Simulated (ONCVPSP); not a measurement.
# Pseudopotential generation for oxygen: ONCV, PW91

Task: generate the file, and judge it by its errors in other configurations, its logarithmic derivatives, its ghosts and its cutoff.

Method: ONCVPSP 4.0.1, PW91, non-relativistic.

### 1 Settings

Typed settings, in words:

* element: oxygen (O, Z = 8)
* type: optimised norm-conserving Vanderbilt (ONCV)
* frozen core: [He]
* valence charge: 6
* reference configuration: 2s2 2p4
* partial waves: 2s: rc 0.80 bohr, ncon 5, nbas 10, qcut 10.3 1/bohr, 1 projector; 2p: rc 2.15 bohr, ncon 3, nbas 6, qcut 6.2 1/bohr, 2 projectors, debl 2 Ha; d scattering state at 0.42 Ha: rc 2.10 bohr, ncon 4, nbas 8, qcut 4.5 1/bohr, 2 projectors, debl 3.1 Ha
* local potential: polynomial inside 0.75 bohr (lpopt 4, dvloc0 0 Ha)
* core correction: not asked for

The outer shells as boxes (Hund's rule for the drawing; the calculation is spin-unpolarised):

```
[He] core
2s [↑↓]
2p [↑↓][↑ ][↑ ]
```

### 2 The generation run

Input file O.dat:

```
# ATOM AND REFERENCE CONFIGURATION
# atsym  z   nc   nv     iexc    psfile
  O 8.00    1    2  -109134      upf
#
#   n    l    f
    1    0    2.00
    2    0    2.00
    2    1    4.00
#
# PSEUDOPOTENTIAL AND OPTIMIZATION
# lmax
    2
#
#   l,   rc,      ep,       ncon, nbas, qcut
    0    0.80    0.00    5   10   10.30
    1    2.15    0.00    3    6    6.20
    2    2.10    0.42    4    8    4.50
#
# LOCAL POTENTIAL
# lloc, lpopt,  rc(5),   dvloc0
    4    4    0.75    0.00
#
# VANDERBILT-KLEINMAN-BYLANDER PROJECTORs
# l, nproj, debl
    0    1    3.80
    1    2    2.00
    2    2    3.10
#
# MODEL CORE CHARGE
# icmod, fcfact, rcfact
    0    0.00    0.00
#
# LOG DERIVATIVE ANALYSIS
# epsh1, epsh2, depsh
   -2.00    5.00    0.02
#
# OUTPUT GRID
# rlmax, drl
    6.00    0.01
#
# TEST CONFIGURATIONS
# ncnf
    4
# nvcnf
#   n    l    f
    2
    2    0    2.00
    2    1    3.00
#
    2
    2    0    2.00
    2    1    2.00
#
    2
    2    0    2.00
    2    1    1.00
#
    2
    2    0    2.00
    2    1    0.00
#
```

Launch:

```sh
oncvpspnr.x < O.dat > O.out
```

What the program wrote to O.out (without the consistency checks and plot data):

```text
ONCVPSP  (Optimized Norm-Conservinng Vanderbilt PSeudopotential)
scalar-relativistic version 4.0.1

#   n    l    f        energy (Ha)
    1    0    2.00    -1.8913367E+01
    2    0    2.00    -8.8050685E-01
    2    1    4.00    -3.3508091E-01

Reference configufation results
  iterations    23
  all-electron total energy (Ha)   -7.49983154D+01

Begin loop to  construct optimized pseudo wave functions
and semi-local pseudopoentials for all angular momenta

Calculating optimized projector #   1

 for l=   0

    Fraction of norm inside rc  0.276190
    Optimizing pswf for qcut=  10.32 a_B^-1,  ecut=  53.24 Ha
    Residual kinetic energy error=  1.10D-04 Ha

    Energy error per electron        Cutoff
         Ha          eV             Ha
         0.01000     0.27211       29.89
         0.00100     0.02721       42.63
         0.00010     0.00272       53.88
         0.00001     0.00027      150.36

   Wellstate for l =  1  n =  4
     eigenvalue =   1.6649
     asymptotic potential =   2.1649
     half-point radius =  3.8323

Calculating optimized projector #   1

 for l=   1

    Fraction of norm inside rc  0.889317
    Optimizing pswf for qcut=   6.20 a_B^-1,  ecut=  19.20 Ha
    Residual kinetic energy error=  4.17D-06 Ha

    Energy error per electron        Cutoff
         Ha          eV             Ha
         0.01000     0.27211       11.19
         0.00100     0.02721       14.05
         0.00010     0.00272       16.24
         0.00001     0.00027       18.50

Calculating optimized projector #   2

 for l=   1

    Fraction of norm inside rc  0.268471
    Optimizing pswf for qcut=   6.20 a_B^-1,  ecut=  19.20 Ha
    Residual kinetic energy error=  5.89D-05 Ha

    Energy error per electron        Cutoff
         Ha          eV             Ha
         0.01000     0.27211       13.13
         0.00100     0.02721       16.08
         0.00010     0.00272       19.10
         0.00001     0.00027       36.05

   Wellstate for l =  2  n =  3
     eigenvalue =   0.4200
     asymptotic potential =   0.9200
     half-point radius =  5.1399

   Wellstate for l =  2  n =  5
     eigenvalue =   3.5200
     asymptotic potential =   4.0200
     half-point radius =  3.5290

Calculating optimized projector #   1

 for l=   2

    Fraction of norm inside rc  0.079735
    Optimizing pswf for qcut=   4.50 a_B^-1,  ecut=  10.11 Ha
    Residual kinetic energy error=  2.65D-05 Ha

    Energy error per electron        Cutoff
         Ha          eV             Ha
         0.01000     0.27211        1.92
         0.00100     0.02721        5.18
         0.00010     0.00272        8.41
         0.00001     0.00027       17.05

Calculating optimized projector #   2

 for l=   2

    Fraction of norm inside rc  0.209457
    Optimizing pswf for qcut=   4.50 a_B^-1,  ecut=  10.11 Ha
    Residual kinetic energy error=  1.50D-02 Ha

    Energy error per electron        Cutoff
         Ha          eV             Ha
         0.01000     0.27211       11.16
         0.00100     0.02721       33.68
         0.00010     0.00272       64.80
         0.00001     0.00027       73.25

Construct Vanderbilt / Kleinmman-Bylander projectors

B matrix Hermiticity error, ll=   1
   1   2   -1.0486E-08

  Orthonormal projector coefficients -1.9821E+00 -1.1190E+00

B matrix Hermiticity error, ll=   2
   1   2   -3.4700E-08

  Orthonormal projector coefficients -2.2730E+01 -1.7884E+00

Pseudoatom total energy  -15.141373

Diagnostic tests using Vanderbilt-Kleinman-Bylander pseudopotentials
  1 or more projectors used as specified by nproj input data

   l    rcore       rmatch      e in        delta e   norm test  slope test

   0   0.8037126   0.8281151  -0.8805068   0.0000000   1.0000000   1.0000000

   1   2.1565901   2.2220689  -0.3350809  -0.0000073   0.9999764   0.9999635
   1   2.1565901   2.2220689   1.6649191  -0.0000641   1.0000005   1.0000005

   2   2.1055991   2.1695296   0.4200000  -0.0000000   1.0000000   1.0000000
   2   2.1055991   2.1695296   3.5200000  -0.0000000   0.9999999   0.9999999

 Testing for bound ghosts
   n   l    E NL Schr. Eq   E Basis Diag.   E Cutoff

   1   0       -0.880507       -0.796701    536.76

   2   1       -0.335088       -0.334845     33.32

       2                       -8.671877     77.01  WARNING - GHOST(-)

 Testing for highly-localized positive-energy ghosts
       l    <radius>/rc     E Basis Diag.   E Cutoff

Test configuration 0

   n   l     f        eae           eps        diff
   1   0  2.0000  -18.91336664
   2   0  2.0000   -0.88050685   -0.88050685    0.00D+00
   2   1  4.0000   -0.33508091   -0.33508824   -7.32D-06

    Total energies and differences
      AE_ref= -7.49983154D+01  AE_tst= -7.49983154D+01  dif=  0.00D+00
      PS_ref= -1.51413734D+01  PS_tst= -1.51413734D+01  dif=  3.91D-14
      PSP excitation error= -3.91D-14

Test configuration 1

   n   l     f        eae           eps        diff
   1   0  2.0000  -19.60814429
   2   0  2.0000   -1.45799294   -1.45240533    5.59D-03
   2   1  3.0000   -0.90261610   -0.88467549    1.79D-02

    Total energies and differences
      AE_ref= -7.49983154D+01  AE_tst= -7.43907967D+01  dif=  6.08D-01
      PS_ref= -1.51413734D+01  PS_tst= -1.45407397D+01  dif=  6.01D-01
      PSP excitation error=  6.89D-03

Test configuration 2

   n   l     f        eae           eps        diff
   1   0  2.0000  -20.49781471
   2   0  2.0000   -2.14481412   -2.11634359    2.85D-02
   2   1  2.0000   -1.59391666   -1.52717512    6.67D-02

    Total energies and differences
      AE_ref= -7.49983154D+01  AE_tst= -7.31520253D+01  dif=  1.85D+00
      PS_ref= -1.51413734D+01  PS_tst= -1.33412915D+01  dif=  1.80D+00
      PSP excitation error=  4.62D-02

Test configuration 3

   n   l     f        eae           eps        diff
   1   0  2.0000  -21.56678346
   2   0  2.0000   -2.92197993   -2.84702504    7.50D-02
   2   1  1.0000   -2.39232606   -2.23642903    1.56D-01

    Total energies and differences
      AE_ref= -7.49983154D+01  AE_tst= -7.11672851D+01  dif=  3.83D+00
      PS_ref= -1.51413734D+01  PS_tst= -1.14641910D+01  dif=  3.68D+00
      PSP excitation error=  1.54D-01

Test configuration 4

   n   l     f        eae           eps        diff
   1   0  2.0000  -22.80415027
   2   0  2.0000   -3.77535556   -3.62496407    1.50D-01

    Total energies and differences
      AE_ref= -7.49983154D+01  AE_tst= -6.83361394D+01  dif=  6.66D+00
      PS_ref= -1.51413734D+01  PS_tst= -8.85308044D+00  dif=  6.29D+00
      PSP excitation error=  3.74D-01
```

The banner says scalar-relativistic, but this is the non-relativistic program.

It took 3 s on 1 thread, shared host.

Partial waves on a coarse radial grid (AE all-electron, PS pseudo):

| r (bohr) | 2p AE | 2p PS |
| --- | --- | --- |
| 0.108 | 0.1173 | 0.0299 |
| 0.215 | 0.3199 | 0.1141 |
| 0.322 | 0.5082 | 0.2407 |
| 0.430 | 0.6549 | 0.3939 |
| 0.538 | 0.7557 | 0.5524 |
| 0.645 | 0.8154 | 0.6957 |
| 0.752 | 0.8425 | 0.8103 |
| 0.860 | 0.8449 | 0.8877 |
| 0.968 | 0.8295 | 0.9234 |
| 1.075 | 0.8023 | 0.9210 |
| 1.182 | 0.7675 | 0.8881 |
| 1.290 | 0.7278 | 0.8336 |
| 1.398 | 0.6858 | 0.7679 |
| 1.505 | 0.6433 | 0.7001 |
| 1.612 | 0.6013 | 0.6356 |
| 1.720 | 0.5598 | 0.5774 |
| 1.828 | 0.5199 | 0.5271 |
| 1.935 | 0.4822 | 0.4843 |
| 2.042 | 0.4465 | 0.4468 |
| 2.150 | 0.4126 | 0.4126 |
| 2.258 | 0.3808 | 0.3808 |
| 2.365 | 0.3514 | 0.3514 |
| 2.472 | 0.3241 | 0.3241 |
| 2.580 | 0.2985 | 0.2985 |
| 2.688 | 0.2748 | 0.2748 |
| 2.795 | 0.2531 | 0.2531 |

### 3 Transferability, from the output's test configurations

Energies count from the reference configuration 2s2 2p4; the error is all-electron less pseudo.

```csv
valence configuration,charge,ΔE all-electron (eV),error AE − PS (meV)
2s2 2p3,+1,16.532,+187
2s2 2p2,+2,50.240,+1257
2s2 2p1,+3,104.252,+4191
2s2 2p0,+4,181.290,+10177
```

### 4 Logarithmic derivatives

Taken from the files of the generation run. The phase is arctan(r·R′/R) of the radial function R, unwrapped, with energies in Ha. A pole is an energy at which the radial function vanishes at the test radius. The pseudo phase is shifted by a multiple of π to meet the all-electron one at the reference energy. Levels narrower than the energy grid can be missing from the poles. The last column is the largest difference on the grid between −0.5 and +0.5 Ha.

```tsv
channel	radius (bohr)	reference (Ha)	poles AE	poles PS	window around the reference with phases within 0.05 rad (Ha)	largest difference near zero (rad)
s	0.81	-0.88	none	none	the whole range	0.002
p	2.18	-0.34	-0.15, 3.04	-0.15, 3.05	below 4.7	0.000
d	2.13	0.42	2.39	2.40	below 4.1	0.002
```

Phases (rad) along the scan:

| E (Ha) | s AE | s PS | d AE | d PS |
| --- | --- | --- | --- | --- |
| -1.98 | -0.305 | -0.308 | 1.304 | 1.306 |
| -1.62 | -0.443 | -0.444 | 1.277 | 1.279 |
| -1.26 | -0.570 | -0.571 | 1.240 | 1.242 |
| -0.90 | -0.686 | -0.686 | 1.190 | 1.192 |
| -0.54 | -0.788 | -0.788 | 1.113 | 1.115 |
| -0.18 | -0.878 | -0.879 | 0.984 | 0.985 |
| 0.18 | -0.956 | -0.958 | 0.727 | 0.728 |
| 0.54 | -1.024 | -1.027 | 0.143 | 0.143 |
| 0.90 | -1.084 | -1.087 | -0.686 | -0.683 |
| 1.26 | -1.136 | -1.141 | -1.143 | -1.138 |
| 1.62 | -1.182 | -1.188 | -1.353 | -1.349 |
| 1.98 | -1.223 | -1.230 | -1.473 | -1.470 |
| 2.34 | -1.259 | -1.267 | -1.560 | -1.556 |
| 2.70 | -1.292 | -1.301 | -1.637 | -1.634 |
| 3.06 | -1.321 | -1.332 | -1.724 | -1.723 |
| 3.42 | -1.347 | -1.360 | -1.858 | -1.858 |
| 3.78 | -1.372 | -1.386 | -2.167 | -2.163 |
| 4.14 | -1.394 | -1.410 | -3.226 | -3.158 |
| 4.50 | -1.415 | -1.432 | -4.150 | -4.093 |
| 4.86 | -1.433 | -1.453 | -4.412 | -4.372 |

### 5 Convergence and ghost test

Read off the output, the cutoffs (Ha) at which the residual kinetic energy of the hardest occupied pseudo-wave falls to 1 and 0.1 mHa per electron: 43 Ha and 54 Ha.

The program's own ghost test: GHOST(-) flagged for d at -236.0 eV; no localised positive-energy state flagged.

Cutoff (Ha) at which the first wave of each channel reaches a given error (Ha per electron):

```csv
error,s,p,d
1.0e-02,29.9,11.2,1.9
3.2e-03,37.0,12.8,3.5
1.0e-03,42.6,14.1,5.2
3.2e-04,48.3,15.3,6.9
1.0e-04,53.9,16.2,8.4
3.2e-05,83.4,17.2,9.9
1.0e-05,150.4,18.5,17.0
```

### 6 Results

| quantity | value |
| --- | --- |
| cutoffs for 1 and 0.1 mHa per electron, occupied waves | 43 Ha and 54 Ha |
| bound ghosts | d at -235.97 eV |
| GHOST(+) flags | none at low energy |
| largest test error (AE − PS) | +10177 meV, for 2s2 2p0 |
| largest phase difference near zero energy, channels read | 0.002 rad |

**Reading.** A bound ghost (d) makes it unfit for use: electrons can fall into a state that the atom doesn't have. By total energies transferability is poor: the largest error is 10177 meV on 181.3 eV, for 2s2 2p0. That test lies far up in energy; among those under 40 eV, nearer to bonding, the largest error is 187 meV. It counts as hard, with 43 Ha needed at the looser tolerance. At the looser tolerance the 2s wave is the slowest; 2p needs 14 Ha. Near zero energy the phases of the channels with partial waves agree within 0.002 rad. All of this concerns the isolated atom, not yet a solid.
